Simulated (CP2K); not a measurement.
# A workflow on C2H3AlO (SMILES C1=[CH][AlH][O]1), part 2 of 2

CP2K 2026.2. Earlier steps stand in the parts before.

**3. A short trajectory at MNDO (NVE dynamics) (run 2)**

File molecule.xyz:

```xyz
7

C      5.800104     7.372828     5.723761
C      6.582161     7.512833     6.846617
Al     7.489069     6.086391     6.247161
O      6.253574     6.303412     4.997102
H      4.944916     7.933718     5.350637
H      6.487080     8.255457     7.619619
H      8.512478     5.158198     6.387067
```

File mol.inp:

```
&GLOBAL
    PROJECT mol
    RUN_TYPE MD
    PRINT_LEVEL LOW
    SEED 420
&END GLOBAL
&FORCE_EVAL
    METHOD Quickstep
    &DFT
        &QS
            METHOD MNDO
            EPS_DEFAULT 1.0E-10
            &SE
                &COULOMB
                    CUTOFF [angstrom] 50
                    RC_RANGE [angstrom] 0
                &END COULOMB
                &EXCHANGE
                    CUTOFF [angstrom] 50
                    RC_RANGE [angstrom] 0
                &END EXCHANGE
            &END SE
        &END QS
        &POISSON
            PERIODIC NONE
            POISSON_SOLVER ANALYTIC
        &END POISSON
        &SCF
            SCF_GUESS ATOMIC
            EPS_SCF 1.0E-07
            MAX_SCF 150
            ADDED_MOS 4
            &DIAGONALIZATION
                ALGORITHM STANDARD
            &END DIAGONALIZATION
            &MIXING
                METHOD DIRECT_P_MIXING
                ALPHA 0.4
            &END MIXING
        &END SCF
        &PRINT
            &MOMENTS
                PERIODIC F
                REFERENCE COM
                MAX_MOMENT 1
            &END MOMENTS
            &MULLIKEN OFF
            &END MULLIKEN
            &HIRSHFELD OFF
            &END HIRSHFELD
        &END PRINT
    &END DFT
    &SUBSYS
        &CELL
            ABC 13.6 13.1 12.6
            PERIODIC NONE
        &END CELL
        &TOPOLOGY
            COORD_FILE_NAME molecule.xyz
            COORD_FILE_FORMAT XYZ
            &CENTER_COORDINATES
            &END CENTER_COORDINATES
        &END TOPOLOGY
    &END SUBSYS
&END FORCE_EVAL
&MOTION
    &MD
        ENSEMBLE NVE
        STEPS 80
        TIMESTEP 0.25
        TEMPERATURE 300
    &END MD
    &PRINT
        &TRAJECTORY
            &EACH
                MD 1
            &END EACH
        &END TRAJECTORY
        &FORCES ON
            &EACH
                MD 1
            &END EACH
        &END FORCES
        &RESTART OFF
        &END RESTART
        &RESTART_HISTORY OFF
        &END RESTART_HISTORY
    &END PRINT
&END MOTION
```

Started as:

```bash
$ OMP_NUM_THREADS=1 cp2k.psmp -i mol.inp > mol.out 2>&1
```

Output:

```text
CP2K| version string:                                       CP2K version 2026.2
 CP2K| Input file name                                                   mol.inp

 GLOBAL| Basis set file name                                           BASIS_SET
 GLOBAL| Potential file name                                           POTENTIAL
 GLOBAL| Coordinate file name                                       molecule.xyz
 GLOBAL| Method name                                                        CP2K
 GLOBAL| Project name                                                        mol
 GLOBAL| Run type                                                             MD
 GLOBAL| FFT library                                                       FFTW3
 GLOBAL| Diagonalization library                                       ScaLAPACK
 GLOBAL| Global print level                                                  LOW
 GLOBAL| Total number of message passing processes                             1
 GLOBAL| Number of threads for this process                                    1
 GLOBAL| CPU model name                                                  UNKNOWN

 GENERATE|  Preliminary Number of Bonds generated:                             0
 GENERATE|  Achieved consistency in connectivity generation.

                                   2008 - 2015

 SEMIEMPIRICAL|                             Coulomb Integral cutoff/taper values
 SEMIEMPIRICAL| Cutoff [a.u.]                                             94.486
 SEMIEMPIRICAL| Taper  [a.u.]                                             94.486
 SEMIEMPIRICAL| Range  [a.u.]                                              0.000

 SEMIEMPIRICAL|                            Exchange Integral cutoff/taper values
 SEMIEMPIRICAL| Cutoff [a.u.]                                             94.486
 SEMIEMPIRICAL| Taper  [a.u.]                                             94.486
 SEMIEMPIRICAL| Range  [a.u.]                                              0.000

 TOTAL NUMBERS AND MAXIMUM NUMBERS

  Total number of            - Atomic kinds:                                   4
                             - Atoms:                                          7
                             - Shell sets:                                    11
                             - Shells:                                        11
                             - Primitive Cartesian functions:                 66
                             - Cartesian basis functions:                     19
                             - Spherical basis functions:                     19

  Maximum angular momentum of the orbital basis functions:                     1

 SCF PARAMETERS         Density guess:                                    ATOMIC
                        --------------------------------------------------------
                        max_scf:                                             150
                        max_scf_history:                                       0
                        max_diis:                                              4
                        --------------------------------------------------------
                        eps_scf:                                        1.00E-07
                        eps_scf_history:                                0.00E+00
                        eps_diis:                                       1.00E-01
                        eps_eigval:                                     1.00E-05
                        --------------------------------------------------------
                        level_shift [a.u.]:                             0.000000
                        added MOs                                         4    0
                        --------------------------------------------------------
                        Mixing method:                           DIRECT_P_MIXING
                        --------------------------------------------------------
                        No outer SCF

 MD_PAR| Molecular dynamics protocol (MD input parameters)
 MD_PAR| Ensemble type                                                       NVE
 MD_PAR| Number of time steps                                                 80
 MD_PAR| Time step [fs]                                                 0.250000
 MD_PAR| Temperature [K]                                              300.000000
 MD_PAR| Temperature tolerance [K]                                      0.000000
 MD_PAR| Print MD information every                                    1 step(s)
 MD_PAR| File type   Print frequency [steps]                          File names
 MD_PAR| Coordinates          1                                    mol-pos-1.xyz
 MD_PAR| Velocities           1                                    mol-vel-1.xyz
 MD_PAR| Energies             1                                       mol-1.ener
 MD_PAR| Dump                20                                    mol-1.restart

 ROT| Rotational analysis information
 ROT| Principal axes and moments of inertia [a.u.]
 ROT|                           1                   2                   3
 ROT| Eigenvalues      2.57283284431E+05   3.87014312496E+05   6.44297589624E+05
 ROT|      x              0.769618119365      0.165610922997     -0.616653040639
 ROT|      y             -0.597549830022      0.527131200042     -0.604207661804
 ROT|      z              0.224993668769      0.833490084000      0.504650501722
 ROT| Number of rotovibrational vectors                                        6

[... 64 lines left out ...]
 SE_DIPOLE| Moment [a.u.]          -0.29497585       0.02134730      -0.33520827
[... 57 lines left out ...]
 SE_DIPOLE| Moment [a.u.]          -0.29157164       0.02466793      -0.33414491
[... 60 lines left out ...]
 SE_DIPOLE| Moment [a.u.]          -0.28812603       0.02796556      -0.33308465
[... 62 lines left out ...]
 SE_DIPOLE| Moment [a.u.]          -0.28463260       0.03123402      -0.33202441
[... 62 lines left out ...]
 SE_DIPOLE| Moment [a.u.]          -0.28108502       0.03446826      -0.33096146
[... 62 lines left out ...]
 SE_DIPOLE| Moment [a.u.]          -0.27747770       0.03766315      -0.32989304
[... 62 lines left out ...]
 SE_DIPOLE| Moment [a.u.]          -0.27380604       0.04081417      -0.32881698
[... 62 lines left out ...]
 SE_DIPOLE| Moment [a.u.]          -0.27006697       0.04391754      -0.32773199
[... 62 lines left out ...]
 SE_DIPOLE| Moment [a.u.]          -0.26625943       0.04697038      -0.32663808
[... 63 lines left out ...]
 SE_DIPOLE| Moment [a.u.]          -0.26238465       0.04997078      -0.32553660
[... 63 lines left out ...]
 SE_DIPOLE| Moment [a.u.]          -0.25844688       0.05291806      -0.32443124
[... 63 lines left out ...]
 SE_DIPOLE| Moment [a.u.]          -0.25445293       0.05581264      -0.32332709
[... 63 lines left out ...]
 SE_DIPOLE| Moment [a.u.]          -0.25041269       0.05865613      -0.32223139
[... 63 lines left out ...]
 SE_DIPOLE| Moment [a.u.]          -0.24633903       0.06145132      -0.32115340
[... 63 lines left out ...]
 SE_DIPOLE| Moment [a.u.]          -0.24224763       0.06420210      -0.32010420
[... 63 lines left out ...]
 SE_DIPOLE| Moment [a.u.]          -0.23815672       0.06691335      -0.31909658
[... 63 lines left out ...]
 SE_DIPOLE| Moment [a.u.]          -0.23408673       0.06959078      -0.31814468
[... 63 lines left out ...]
 SE_DIPOLE| Moment [a.u.]          -0.23005985       0.07224081      -0.31726373
[... 63 lines left out ...]
 SE_DIPOLE| Moment [a.u.]          -0.22609950       0.07487035      -0.31646961
[... 63 lines left out ...]
 SE_DIPOLE| Moment [a.u.]          -0.22222978       0.07748664      -0.31577845
[... 104 lines left out ...]
  *** SCF run converged in    14 steps ***
[... 64 lines left out ...]
  *** SCF run converged in    14 steps ***
[... 64 lines left out ...]
  *** SCF run converged in    14 steps ***
[... 64 lines left out ...]
  *** SCF run converged in    14 steps ***
[... 64 lines left out ...]
  *** SCF run converged in    14 steps ***
[... 64 lines left out ...]
  *** SCF run converged in    14 steps ***
[... 64 lines left out ...]
  *** SCF run converged in    14 steps ***
[... 64 lines left out ...]
  *** SCF run converged in    14 steps ***
[... 64 lines left out ...]
  *** SCF run converged in    14 steps ***
[... 64 lines left out ...]
  *** SCF run converged in    14 steps ***
[... 64 lines left out ...]
  *** SCF run converged in    14 steps ***
[... 64 lines left out ...]
  *** SCF run converged in    14 steps ***
[... 64 lines left out ...]
  *** SCF run converged in    14 steps ***
[... 64 lines left out ...]
  *** SCF run converged in    14 steps ***
[... 64 lines left out ...]
  *** SCF run converged in    14 steps ***
[... 64 lines left out ...]
  *** SCF run converged in    14 steps ***
[... 64 lines left out ...]
  *** SCF run converged in    14 steps ***
[... 64 lines left out ...]
  *** SCF run converged in    14 steps ***
[... 64 lines left out ...]
  *** SCF run converged in    14 steps ***
[... 64 lines left out ...]
  *** SCF run converged in    14 steps ***
[... 6 lines left out ...]
  Total energy [eV]:                                         -667.15610641888736

  Atomic reference energy [eV]:                               666.70140436554266
  Heat of formation [kcal/mol]:                               -10.48567928119473

 SE_DIPOLE| Dipole type                                             non-periodic
 SE_DIPOLE| Moment [a.u.]          -0.21479440       0.22134449      -0.41035679
 SE_DIPOLE| Moment [Debye]         -0.54595286       0.56260152      -1.04302283
 SE_DIPOLE| Derivative [a.u.]      -0.00001809       0.00007635       0.00000524

 ENERGY| Total FORCE_EVAL ( QS ) energy [hartree]            -24.517536849128057

 MD| ***************************************************************************
 MD| Step number                                                              79
 MD| Time [fs]                                                         19.750000
 MD| Conserved quantity [hartree]                            -0.245143184821E+02
 MD| ---------------------------------------------------------------------------
 MD|                                          Instantaneous             Averages
 MD| CPU time per MD step [s]                      0.017360             0.015888
 MD| Energy drift per atom [K]           0.426003790587E-01   0.123860930773E+00
 MD| Potential energy [hartree]         -0.245175368491E+02  -0.245182118489E+02
 MD| Kinetic energy [hartree]            0.321836700917E-02   0.389516907193E-02
 MD| Temperature [K]                             135.503828           163.999419
 MD| ***************************************************************************
 MD| Estimated peak process memory after this step [MiB]                     140

 --------------------------
 MD STEP:           80 / 80
 --------------------------

 Extrapolation method: ASPC

 Number of electrons:                                                         20
 Number of occupied orbitals:                                                 10
 Number of molecular orbitals:                                                14

 Number of orbital functions:                                                 19
 Number of independent orbital functions:                                     19

 SCF WAVEFUNCTION OPTIMIZATION

  Step     Update method      Time    Convergence         Total energy    Change
  ------------------------------------------------------------------------------
     1 P_Mix/Diag. 0.40E+00    0.0     0.00056143       -24.5175400704 -2.45E+01
     2 P_Mix/Diag. 0.40E+00    0.0     0.00042971       -24.5175405800 -5.10E-07
     3 DIIS/Diag.  0.44E-04    0.0     0.00058311       -24.5175409806 -4.01E-07
     4 DIIS/Diag.  0.27E-04    0.0     0.00005982       -24.5175419901 -1.01E-06
     5 DIIS/Diag.  0.39E-04    0.0     0.00003943       -24.5175419697  2.04E-08
     6 DIIS/Diag.  0.31E-04    0.0     0.00015052       -24.5175419837 -1.41E-08
     7 DIIS/Diag.  0.73E-06    0.0     0.00000183       -24.5175420071 -2.34E-08
     8 DIIS/Diag.  0.36E-06    0.0     0.00000112       -24.5175420071 -1.27E-11
     9 DIIS/Diag.  0.21E-06    0.0     0.00000084       -24.5175420071 -4.11E-12
    10 DIIS/Diag.  0.95E-07    0.0     0.00000016       -24.5175420071 -1.57E-12
    11 DIIS/Diag.  0.79E-07    0.0     0.00000019       -24.5175420071 -1.46E-13
    12 DIIS/Diag.  0.50E-07    0.0     0.00000024       -24.5175420071 -9.24E-14
    13 DIIS/Diag.  0.66E-07    0.0     0.00000015       -24.5175420071  1.03E-13
    14 DIIS/Diag.  0.43E-07    0.0     0.00000005       -24.5175420071 -9.59E-14

  *** SCF run converged in    14 steps ***

  Core-core repulsion energy [eV]:                           1062.07006051630287
  Core Hamiltonian energy [eV]:                             -1073.73396266793134
  Two-electron integral energy [eV]:                        -1310.98468924788449
  Electronic energy [eV]:                                   -1729.22630729187381

  Total energy [eV]:                                         -667.15624677557082

  Atomic reference energy [eV]:                               666.70140436554266
  Heat of formation [kcal/mol]:                               -10.48891598346386

 SE_DIPOLE| Dipole type                                             non-periodic
 SE_DIPOLE| Moment [a.u.]          -0.21443018       0.22075404      -0.41135897
 SE_DIPOLE| Moment [Debye]         -0.54502711       0.56110075      -1.04557010
 SE_DIPOLE| Derivative [a.u.]      -0.00001048       0.00006414       0.00000914

 ENERGY| Total FORCE_EVAL ( QS ) energy [hartree]            -24.517542007141518

 MD| ***************************************************************************
 MD| Step number                                                              80
 MD| Time [fs]                                                         20.000000
 MD| Conserved quantity [hartree]                            -0.245143182018E+02
 MD| ---------------------------------------------------------------------------
 MD|                                          Instantaneous             Averages
 MD| CPU time per MD step [s]                      0.017482             0.015908
 MD| Energy drift per atom [K]           0.552459538458E-01   0.123003243561E+00
 MD| Potential energy [hartree]         -0.245175420071E+02  -0.245182034758E+02
 MD| Kinetic energy [hartree]            0.322380534603E-02   0.388677702535E-02
 MD| Temperature [K]                             135.732800           163.646086
 MD| ***************************************************************************
 MD| Estimated peak process memory after this step [MiB]                     140

 MEMORY| Estimated peak process memory [MiB]                                 140

 -------------------------------------------------------------------------------
 -                                                                             -
 -                                T I M I N G                                  -
 -                                                                             -
 -------------------------------------------------------------------------------
 SUBROUTINE                       CALLS  ASD         SELF TIME        TOTAL TIME
                                MAXIMUM       AVERAGE  MAXIMUM  AVERAGE  MAXIMUM
 CP2K                                 1  1.0    0.002    0.002    1.282    1.282
 qs_mol_dyn_low                       1  2.0    0.004    0.004    1.276    1.276
 qs_forces                           81  4.0    0.004    0.004    1.130    1.130
 velocity_verlet                     80  3.0    0.008    0.008    1.118    1.118
 qs_energies                         81  5.0    0.002    0.002    1.051    1.051
 scf_env_do_scf                      81  6.0    0.002    0.002    0.933    0.933
 scf_env_do_scf_inner_loop         1011  7.0    0.026    0.026    0.931    0.931
 qs_scf_new_mos                    1011  8.0    0.005    0.005    0.652    0.652
 calculate_dm_sparse               1091  9.0    0.003    0.003    0.451    0.451
 cp_dbcsr_plus_fm_fm_t             1091 10.0    0.006    0.006    0.447    0.447
 dbcsr_multiply_generic            1091 11.0    0.021    0.021    0.336    0.336
 rebuild_ks_matrix                 1092  8.8    0.001    0.001    0.220    0.220
 build_se_fock_matrix              1092  9.8    0.006    0.006    0.219    0.219
 qs_ks_update_qs_env               1011  8.0    0.002    0.002    0.202    0.202
 make_m2s                          2182 12.0    0.012    0.012    0.181    0.181
 -------------------------------------------------------------------------------

 -------------------------------------------------------------------------------
```

Wall time 1.5 s (1 thread of Arm Neoverse V2, shared host).

Step by step:

```tsv
step	potential energy change (eV)	largest force (eV/Å)	temperature (K)
0	0.0000	0.0096	300
4	0.0087	1.0216	287
8	0.0256	1.7598	261
12	0.0355	1.9896	245
16	0.0395	1.7350	239
20	0.0504	1.3289	222
24	0.0707	1.4498	191
28	0.0886	1.5176	163
32	0.0940	1.4797	155
36	0.0915	1.3283	158
40	0.0948	1.1050	153
44	0.1085	1.4209	132
48	0.1209	1.4342	113
52	0.1216	1.0269	112
56	0.1180	1.3697	117
60	0.1226	1.6908	110
64	0.1331	1.8396	94
68	0.1362	1.7513	89
72	0.1259	1.4784	105
76	0.1115	0.9796	128
80	0.1062	0.9660	136
```

**4. Summary of results**

The summary covers parts 1 to 2.

```
                                       quantity           value
           run 1, MNDO: total energy at the end    -24.52144 Eh
                     run 1, MNDO: dipole moment          1.14 D
                 run 1, MNDO: heat of formation  -12.9 kcal/mol
run 2, MNDO: potential energy of the last frame    -24.51754 Eh
```

In words: The optimisation (run 1, MNDO) took 8 steps. The run spans only 20 fs, so it is not equilibrated: the temperature averages 115 K over its second half, against 300 K at the start, as kinetic energy flows into the vibrations of a start near a minimum.
